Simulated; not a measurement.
# Cd3SeS2: a closer look at a trial structure, part 2 of 2

The task, for Cd3SeS2: see whether it has a gap, which orbitals make up the states near it and how charge is shared and locate the band edges and the effective masses.

DFT PBE, scalar-relativistic, plane waves, PAW. Earlier steps stand in the parts before.

## (5) Eigenvalues a small step from each edge

input.yaml

```yaml
crystal:
  lattice:
    - [4.2522952076, 0.0, 0.0]
    - [-2.1261476038, 3.6825956742, 0.0]
    - [0.0, 0.0, 10.4284924027]
  atoms:
    - { symbol: Cd, position: [0.0, 0.0, 0.9909713994] }
    - { symbol: Cd, position: [0.3333333333, 0.6666666667, 0.6665883905] }
    - { symbol: Cd, position: [0.6666666667, 0.3333333333, 0.3429167836] }
    - { symbol: Se, position: [0.0, 0.0, 0.2478583651] }
    - { symbol: S, position: [0.3333333333, 0.6666666667, 0.9130004031] }
    - { symbol: S, position: [0.6666666667, 0.3333333333, 0.5886646583] }
basis:
  ecutwfc: 420
kpoints:
  mp_grid: { grid: [6, 6, 4] }
hamiltonian:
  xc: pbe
scf:
  occupations: { method: gaussian, width: 0.02 }
output:
  forces: false
  stress: false
  eigenvalues: true
  eigenstates:
    kpoints:
      - [0.0, 0.0, 0.0]
      - [0.013535476, -0.006767738, 0.0]
      - [-0.013535476, 0.006767738, 0.0]
      - [0.0, 0.011722066, 0.0]
      - [0.0, -0.011722066, 0.0]
      - [0.0, 0.0, 0.033194922]
      - [0.0, 0.0, -0.033194922]
      - [0.009571027, 0.003503239, 0.0]
      - [-0.009571027, -0.003503239, 0.0]
      - [0.009571027, -0.004785513, 0.023472355]
      - [-0.009571027, 0.004785513, -0.023472355]
      - [0.0, 0.008288752, 0.023472355]
      - [0.0, -0.008288752, -0.023472355]
      - [0.007814711, 0.002860383, 0.019165097]
      - [-0.007814711, -0.002860383, -0.019165097]
      - [0.0, 0.0, 0.0]
      - [0.013535476, -0.006767738, 0.0]
      - [-0.013535476, 0.006767738, 0.0]
      - [0.0, 0.011722066, 0.0]
      - [0.0, -0.011722066, 0.0]
      - [0.0, 0.0, 0.033194922]
      - [0.0, 0.0, -0.033194922]
      - [0.009571027, 0.003503239, 0.0]
      - [-0.009571027, -0.003503239, 0.0]
      - [0.009571027, -0.004785513, 0.023472355]
      - [-0.009571027, 0.004785513, -0.023472355]
      - [0.0, 0.008288752, 0.023472355]
      - [0.0, -0.008288752, -0.023472355]
      - [0.007814711, 0.002860383, 0.019165097]
      - [-0.007814711, -0.002860383, -0.019165097]
    e_range: [-2.164685, 2.164685]
checkpoint:
  read: start.run
  write: ck
  compress: false
  write_wavefunctions: false
  write_every: 100000
```

Command:

```sh
dft run input.yaml --threads 1 --pin off --max-ram 2560MiB --backend cpu --events-out ev --progress --plain --runs-dir out
```

The program printed:

```text
[... 33 lines left out ...]
SCF 1 converged in 2 iterations: F = -32040.407897 eV  dr2 = 7.83e-9
NSCF: frozen V_eff on 30 k-points
SCF converged after 2 iterations
Free energy (F): -32040.407897 eV
Harris-Foulkes:  -32040.407897 eV  (|F-HF|=1.67e-8)
Internal energy: -32040.407897 eV  (E = F + TS)
E sigma→0 (E₀):  -32040.407897 eV
Fermi energy:    6.933744 eV
--- Per-component energies (eV) ---
  E_band       = -1953.173635
  E_kinetic    = 1844.396461
  E_local      = -15043.251410  (includes V_loc(G=0)·N_el)
  E_nonlocal   = -437.839874
  E_hartree    = 7016.089357
  E_xc         = -827.294744
  E_vxc        = -936.041737  (∫ρ·V_xc dr)
  E_paw        = -15362.622921  (= ΣΔE_a)
  E_vpaw       = -1412.618498  (= ΣTr[D̂ρ^β])
  E_aug_tail   = -0.000577  (compensation charges beyond the density's cutoff)
  E_ewald      = -9229.884189
  E_smearing   = -0.000000  (= −TS)
  E_closure    = -0.000000  (closes the sum)
  Σ components = -32040.407897   (vs F -32040.407897, Δ=0.00e0)
--- Band table (eV; the first three rows and the last of 24) ---
  k-point 0: bands = ["-94.9357", "-94.9289", "-94.8395", "-56.0160", "-56.0014", "-56.0014", "-56.0009", "-55.9999", "-55.9999", "-55.9138", "-55.9138", "-55.9006", "-39.8609", "-39.8556", "-39.8556", "-39.8437", "-39.8437", "-5.7227", "-5.4647", "-5.4293", "-1.2240", "-1.2240", "-1.2073", "-1.1594", "-1.1594", "-1.0606", "-1.0606", "-0.8462", "-0.8462", "-0.8368", "-0.8368", "-0.8255", "-0.7770", "-0.7582", "-0.7582", "3.1193", "3.2170", "5.7076", "5.7076", "5.9512", "5.9512", "6.4020", "6.6012", "6.6012", "7.2659", "9.0109", "9.2733", "12.6699", "12.7558", "12.7558", "12.9437", "13.1151", "13.2005"]
  k-point 1: bands = ["-94.9357", "-94.9289", "-94.8395", "-56.0159", "-56.0014", "-56.0014", "-56.0008", "-55.9999", "-55.9999", "-55.9138", "-55.9138", "-55.9006", "-39.8609", "-39.8556", "-39.8556", "-39.8437", "-39.8437", "-5.6989", "-5.5401", "-5.3781", "-1.2193", "-1.2193", "-1.1877", "-1.1643", "-1.1643", "-1.0615", "-1.0615", "-0.9829", "-0.8498", "-0.8498", "-0.8329", "-0.8329", "-0.7572", "-0.7572", "-0.6061", "2.5576", "3.9878", "5.6766", "5.6766", "5.8087", "6.0033", "6.0033", "6.5777", "6.5777", "7.7903", "8.8917", "9.2397", "12.4101", "12.7439", "12.8406", "12.8406", "13.1666", "13.1666"]
  k-point 2: bands = ["-94.9357", "-94.9289", "-94.8395", "-56.0159", "-56.0014", "-56.0014", "-56.0008", "-55.9999", "-55.9999", "-55.9138", "-55.9138", "-55.9006", "-39.8609", "-39.8556", "-39.8556", "-39.8437", "-39.8437", "-5.6440", "-5.6191", "-5.3543", "-1.2135", "-1.2135", "-1.1705", "-1.1705", "-1.1452", "-1.0823", "-1.0624", "-1.0624", "-0.8521", "-0.8521", "-0.8304", "-0.8304", "-0.7562", "-0.7562", "-0.5142", "2.3217", "4.8360", "4.9647", "5.6526", "5.6526", "6.0512", "6.0512", "6.5514", "6.5514", "8.4127", "8.5093", "9.2145", "12.2615", "12.6123", "12.9990", "12.9990", "13.0714", "13.0714"]
  k-point 23: bands = ["-94.9357", "-94.9289", "-94.8395", "-56.0159", "-56.0016", "-56.0016", "-56.0008", "-56.0002", "-56.0001", "-55.9140", "-55.9140", "-55.9006", "-39.8608", "-39.8556", "-39.8556", "-39.8437", "-39.8437", "-5.2796", "-5.2764", "-5.2571", "-1.0731", "-1.0728", "-1.0522", "-1.0213", "-0.9967", "-0.9887", "-0.8736", "-0.8723", "-0.8554", "-0.8195", "-0.7775", "-0.7710", "-0.3859", "-0.3686", "-0.3611", "2.6163", "2.6393", "2.8152", "4.1972", "4.2076", "4.5445", "4.9344", "4.9506", "5.1687", "10.8848", "10.9988", "11.0212", "11.7603", "11.9210", "12.1411", "13.0853", "13.1578", "13.4829"]
```

Wall time 11 s (1 thread of AMD EPYC 9R45 (Zen 5), shared host); peak memory 0.47 GiB.

The search puts the valence top at k = (0.000, 0.000, 0.000) and the conduction bottom at (0.000, 0.000, 0.000), 0.66 eV apart.

Curvature masses (electron masses; step 0.02 1/Å; n/a where the band is flat or the point is no extremum):

| carrier | band | x | y | z | [110] | [101] | [011] | [111] |
| --- | --- | --- | --- | --- | --- | --- | --- | --- |
| hole | 44 | 1.09 | 1.09 | 3.14 | 1.09 | 1.64 | 1.17 | 1.78 |
| hole | 43 | 0.09 | 0.09 | 3.14 | 0.09 | 0.18 | 0.19 | 0.14 |
| electron | 45 | 0.09 | 0.09 | 0.10 | 0.09 | 0.09 | 0.09 | 0.09 |

Spin-orbit coupling is left out. With atoms this heavy it splits and remixes the bands at the edges, so these masses, of holes above all, would change.

## (6) Results

This closing draws on all 2 parts.

| quantity | value |
| --- | --- |
| gap | 0.66 eV |
| gap over the zone | 0.66 eV, direct |
| valence top, conduction bottom (fractional k) | (0.000, 0.000, 0.000), (0.000, 0.000, 0.000) |
| hole masses | 0.09 to 3.14 m0 along the directions sampled |
| electron masses | 0.09 to 0.10 m0 along the directions sampled |

What this shows: It has a gap of 0.66 eV. Electron masses come out at 0.09 and hole masses at 0.09 to 3.14 m0. These cover the sampled directions only.
